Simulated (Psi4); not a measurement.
# OMP2/def2-SVP (density fitting for correlation) run of GeF4 (tetrafluorogermane)

What is the energy change on altering one bond length of GeF4 (tetrafluorogermane) at OMP2/def2-SVP (density fitting for correlation)? The job is set up through a QCSchema input.

Program for the calculation: Psi4 1.11.

10 further runs of the same task are left out: 7 that didn't finish, 3 set aside as unsound or not needed.

**1. Starting point**

GeF4 has 5 atoms, charge 0, and is taken as a singlet. SMILES: `[F][Ge]([F])([F])[F]`. The shape is that of a PBE0-D4/def2-TZVP optimisation.

Bond lengths: F1–Ge2 1.691 Å, Ge2–F3 1.691 Å, Ge2–F4 1.692 Å, Ge2–F5 1.691 Å. Angles: F1–Ge2–F3 109.5°, F1–Ge2–F4 109.5°, F1–Ge2–F5 109.5°, F3–Ge2–F4 109.5°, F3–Ge2–F5 109.5°, F4–Ge2–F5 109.5°.

**2. The energy at OMP2/def2-SVP (density fitting for correlation)**

job.json reads:

```json
{
 "schema_name": "qcschema_input",
 "schema_version": 1,
 "molecule": {
  "schema_name": "qcschema_molecule",
  "schema_version": 2,
  "symbols": ["F", "Ge", "F", "F", "F"],
  "geometry": [-0.85884273, 0.18037436, 3.07363954, 0.0, 0.0, 0.0, 2.41539124, -2.07032725, -0.31152135, -2.48699296, -0.99392035, -1.74484082, 0.93044445, 2.88389214, -1.01727737],
  "molecular_charge": 0,
  "molecular_multiplicity": 1,
  "fix_symmetry": "c1"
 },
 "driver": "energy",
 "model": {
  "method": "omp2",
  "basis": "def2-SVP"
 },
 "keywords": {
  "reference": "rhf",
  "puream": true,
  "e_convergence": 1e-09,
  "d_convergence": 1e-08,
  "scf_type": "pk",
  "num_frozen_docc": 13
 }
}
```

The run is started by

```sh
$ psi4 --qcschema job.json -n 1 --memory 2200MB
```

stdout:

```text
[...]
  Running in c1 symmetry.
[...]
  Nuclear repulsion =  453.504144991103203
[...]
  Multiplicity = 1
[...]
  Nalpha       = 34
  Nbeta        = 34
[...]
    Number of basis functions: 88
[...]
   @RHF iter   1: -2471.93540210901438   -3.90425e+00   2.24665e-02 ADIIS/DIIS
[...]
   @RHF iter  10: -2472.67636495481383   -3.63798e-12   2.35130e-09 DIIS
[...]
    Orbital Energies [Eh]
    ---------------------
    Doubly Occupied:
       1A   -405.366606     2A    -52.284954     3A    -46.387503
       4A    -46.387503     5A    -46.387503     6A    -26.333587
       7A    -26.333558     8A    -26.333558     9A    -26.333557
      10A     -7.354351    11A     -5.334958    12A     -5.334957
      13A     -5.334957    14A     -1.827154    15A     -1.827153
      16A     -1.827152    17A     -1.807954    18A     -1.807953
      19A     -1.622659    20A     -1.576902    21A     -1.576900
      22A     -1.576897    23A     -0.849536    24A     -0.755085
      25A     -0.755083    26A     -0.755079    27A     -0.708388
      28A     -0.708384    29A     -0.684947    30A     -0.684946
      31A     -0.684945    32A     -0.680296    33A     -0.680296
      34A     -0.680295
[...]
  @RHF Final Energy: -2472.67636495481383
   => Energetics <=
    Nuclear Repulsion Energy =            453.5041449911032032
    One-Electron Energy =               -4353.1899092449402815
    Two-Electron Energy =                1427.0093992990230163
    Total Energy =                      -2472.6763649548138346
[...]
 Multipole Moments:
 ------------------------------------------------------------------------------------
     Multipole            Electronic (a.u.)      Nuclear  (a.u.)        Total (a.u.)
 ------------------------------------------------------------------------------------
 L = 1.  Multiply by 2.5417464519 to convert [e a0] to [Debye]
 Dipole X            :          0.0000018            0.0000000            0.0000018
 Dipole Y            :         -0.0000174            0.0000072           -0.0000101
 Dipole Z            :          0.0000017           -0.0000000            0.0000017
 Magnitude           :                                                    0.0000104
[...]
	Warning: cc_lambda option is changed to TRUE
	For this residual convergence, default PCG convergence is:     1.00e-07
[...]
	DF-MP2 Total Energy (a.u.)         : -2473.64295524881254
[...]
	DF-MP2 Total Energy (a.u.)         : -2473.65706613959583
[...]
	DF-OMP2 Total Energy (a.u.)        : -2473.65706613959674
[...]
```

The result, in JSON:

```text
{
 "driver": "energy",
 "model": {
  "method": "omp2",
  "basis": "def2-SVP"
 },
 "success": true,
 "return_result": -2473.6570661395967,
 "properties": {
  "calcinfo_nbasis": 88,
  "calcinfo_nmo": 88,
  "calcinfo_nalpha": 34,
  "calcinfo_nbeta": 34,
  "calcinfo_natom": 5,
  "nuclear_repulsion_energy": 453.5041449911032,
  "return_energy": -2473.6570661395967,
  "scf_one_electron_energy": -4353.18990924494,
  "scf_two_electron_energy": 1427.009399299023,
  "scf_dipole_moment": [1.8397557308702517e-06, -1.0148501695561585e-05, 1.6769511730352349e-06],
  "scf_total_energy": -2472.676364954814,
  "scf_iterations": 10,
  "mp2_singles_energy": 0.0,
  "mp2_doubles_energy": -0.966590293998684,
  "mp2_correlation_energy": -0.9665902939987063,
  "mp2_total_energy": -2473.6429552488125
 }
}
```

It took 23 s on 1 thread of Intel Xeon 6975P-C (Granite Rapids), shared host; peak memory 0.33 GiB.

**3. The distorted shape, same level**

input.json reads:

```json
{
 "schema_name": "qcschema_input",
 "schema_version": 1,
 "molecule": {
  "schema_name": "qcschema_molecule",
  "schema_version": 2,
  "symbols": ["F", "Ge", "F", "F", "F"],
  "geometry": [-1.22111835, 0.49089416, 3.12036302, -0.36227562, 0.3105198, 0.04672348, 2.41539124, -2.07032725, -0.31152135, -2.84926858, -0.68340056, -1.69811734, 0.56816884, 3.19441194, -0.97055389],
  "molecular_charge": 0,
  "molecular_multiplicity": 1,
  "fix_symmetry": "c1",
  "fix_com": true,
  "fix_orientation": true
 },
 "driver": "energy",
 "model": {
  "method": "omp2",
  "basis": "def2-SVP"
 },
 "keywords": {
  "puream": true,
  "e_convergence": 1e-09,
  "d_convergence": 1e-08,
  "scf_type": "pk",
  "num_frozen_docc": 13
 }
}
```

The run is started by

```sh
$ psi4 --qcschema input.json -n 1 --memory 2200MB
```

stdout:

```text
[...]
  Running in c1 symmetry.
[...]
  Nuclear repulsion =  438.452774640062330
[...]
  Multiplicity = 1
[...]
  Nalpha       = 34
  Nbeta        = 34
[...]
    Number of basis functions: 88
[...]
   @RHF iter   1: -2471.90825224236050   -4.24134e+00   2.23080e-02 ADIIS/DIIS
[...]
   @RHF iter  12: -2472.64205905287827   -1.36424e-12   1.28968e-09 DIIS
[...]
    Orbital Energies [Eh]
    ---------------------
    Doubly Occupied:
       1A   -405.390332     2A    -52.307655     3A    -46.410933
       4A    -46.410001     5A    -46.410001     6A    -26.347913
       7A    -26.347892     8A    -26.347891     9A    -26.295968
      10A     -7.373596    11A     -5.354104    12A     -5.354104
      13A     -5.353443    14A     -1.845357    15A     -1.845356
      16A     -1.835104    17A     -1.826577    18A     -1.826577
      19A     -1.624541    20A     -1.589545    21A     -1.589541
      22A     -1.516348    23A     -0.848954    24A     -0.757782
      25A     -0.757779    26A     -0.743338    27A     -0.712104
      28A     -0.712101    29A     -0.695742    30A     -0.695740
      31A     -0.692673    32A     -0.640451    33A     -0.639864
      34A     -0.639864
[...]
  @RHF Final Energy: -2472.64205905287827
   => Energetics <=
    Nuclear Repulsion Energy =            438.4527746400623300
    One-Electron Energy =               -4322.7113284230954378
    Two-Electron Energy =                1411.6164947301549546
    Total Energy =                      -2472.6420590528782668
[...]
 Multipole Moments:
 ------------------------------------------------------------------------------------
     Multipole            Electronic (a.u.)      Nuclear  (a.u.)        Total (a.u.)
 ------------------------------------------------------------------------------------
 L = 1.  Multiply by 2.5417464519 to convert [e a0] to [Debye]
 Dipole X            :         21.0768701          -21.3742615           -0.2973914
 Dipole Y            :        -18.0659451           18.3208382            0.2548931
 Dipole Z            :         -2.7183254            2.7566853            0.0383600
 Magnitude           :                                                    0.3935526
[...]
	Warning: cc_lambda option is changed to TRUE
	For this residual convergence, default PCG convergence is:     1.00e-07
[...]
	DF-MP2 Total Energy (a.u.)         : -2473.61686259699036
[...]
	DF-MP2 Total Energy (a.u.)         : -2473.63277710685907
[...]
	DF-OMP2 Total Energy (a.u.)        : -2473.63277710682632
[...]
```

The result, in JSON:

```text
{
 "driver": "energy",
 "model": {
  "method": "omp2",
  "basis": "def2-SVP"
 },
 "success": true,
 "return_result": -2473.6327771068263,
 "properties": {
  "calcinfo_nbasis": 88,
  "calcinfo_nmo": 88,
  "calcinfo_nalpha": 34,
  "calcinfo_nbeta": 34,
  "calcinfo_natom": 5,
  "nuclear_repulsion_energy": 438.45277464006233,
  "return_energy": -2473.6327771068263,
  "scf_one_electron_energy": -4322.711328423095,
  "scf_two_electron_energy": 1411.616494730155,
  "scf_dipole_moment": [-0.29739142245328765, 0.2548931440202509, 0.03835996378868822],
  "scf_total_energy": -2472.6420590528783,
  "scf_iterations": 12,
  "mp2_singles_energy": 0.0,
  "mp2_doubles_energy": -0.9748035441123011,
  "mp2_correlation_energy": -0.9748035441120919,
  "mp2_total_energy": -2473.6168625969904
 }
}
```

Run time: 28 s. Hardware: 1 thread of Intel Xeon 6975P-C (Granite Rapids), shared host; peak memory 0.34 GiB.

**4. What came out**

At OMP2/def2-SVP (density fitting for correlation), 13 core orbitals frozen:

| quantity | value |
| --- | --- |
| first shape: total energy | -2473.65707 Eh |
| first shape: HOMO energy (Hartree–Fock orbitals) | -18.51 eV |
| first shape: LUMO energy (Hartree–Fock orbitals) | 2.45 eV |
| first shape: HOMO–LUMO gap (Hartree–Fock orbitals) | 20.96 eV |
| first shape: correlation energy (13 core orbitals frozen) | -980.7 mEh |
| distorted shape: total energy | -2473.63278 Eh |
| distorted shape: HOMO energy (Hartree–Fock orbitals) | -17.41 eV |
| distorted shape: LUMO energy (Hartree–Fock orbitals) | 1.34 eV |
| distorted shape: HOMO–LUMO gap (Hartree–Fock orbitals) | 18.75 eV |
| distorted shape: correlation energy (13 core orbitals frozen) | -990.7 mEh |
| energy change with the Ge2–F3 bond stretched from 1.691 to 1.945 Å | 0.661 eV |

In words: With the Ge2–F3 bond stretched from 1.691 to 1.945 Å the energy rises by 0.66 eV (63.8 kJ/mol). The first shape isn't relaxed at this level, so the change isn't measured from a minimum.
